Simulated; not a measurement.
Run this with the program, Python API and show what comes out.

Contents of `ch4bcln2.xyz`:
```text
9

N     1.11940    0.56940   -0.93250
C     0.26970   -0.04510   -0.16270
N     0.57480   -1.37630    0.20340
B    -0.98190    0.61600    0.37440
Cl   -1.55480    2.31970   -0.08480
H     0.88290    1.60870   -1.25870
H     0.01020   -1.92830    0.85060
H     1.52430   -1.80510   -0.13870
H    -1.75600   -0.00520    1.13190
```

`bde_ch4bcln2.py`
```python
import dft as az


def energy_of(molecule, charge=0, unpaired=0):
    calc = molecule.calculation().basis(gaussian="6-31G*").functional("r2scan", dispersion="d3bj")
    if charge:
        calc = calc.charge(charge)
    if unpaired:
        calc = calc.spin("collinear", total=unpaired)
    report = calc.run(threads=1, backend="cpu").report
    if report["published_state_doubts"]:
        print("  doubts:", report["published_state_doubts"])
    return report["free_energy_ev"]

def without(molecule, index):
    rest = az.Crystal.molecule()
    for i, site in enumerate(molecule.cartesian_sites):
        if i != index:
            rest = rest.atom(site.symbol, site.position_ang)
    return rest

geometry = az.Crystal.molecule_from_extxyz("ch4bcln2.xyz")

whole = energy_of(geometry, 0)
hydrogen = energy_of(az.Crystal.molecule().atom("H", (0, 0, 0)), 0, 1)
print(f"E(molecule) = {whole:.5f} eV, E(H) = {hydrogen:.5f} eV")
for index in [5, 7, 8]:
    radical = energy_of(without(geometry, index), 0, 1)
    print(f"H{index}: homolysis {23.060548 * (radical + hydrogen - whole):.1f} kcal/mol")
    anion = energy_of(without(geometry, index), -1)
    print(f"H{index}: loss of a proton {23.060548 * (anion - whole):.1f} kcal/mol")
```

```console
$ python bde_ch4bcln2.py
DeckWarning: the engine holds no damping parameters fitted to this dispersion correction and functional, so the run takes those fitted to r2scan beside the three-body term, which d3bj leaves out (hamiltonian.dispersion, under Limitations)
E(molecule) = -17276.80219 eV, E(H) = -13.55744 eV
H5: homolysis 90.7 kcal/mol
H5: loss of a proton 396.2 kcal/mol
H7: homolysis 107.8 kcal/mol
H7: loss of a proton 382.5 kcal/mol
H8: homolysis 104.2 kcal/mol
H8: loss of a proton 430.5 kcal/mol
```
(Warnings from the package without file and line.)

What to keep in mind:
- Total energies depend on the basis set; only differences at equal settings carry meaning.
- The geometry is a force-field or estimated start, not a minimum of this method, and the basis set is short of its limit. All parts are taken at fixed geometry, without zero-point energy.
- The expectation value of S² is noticeably off S(S+1) in at least one run, so that state is spin-contaminated.
- Anions want diffuse functions, which this basis lacks.
- A dispersion term here runs with damping parameters fitted for another variant or functional.
- Finished in 55 s on 1 thread of Arm Neoverse V2, on a shared host, peak memory 0.28 GiB.
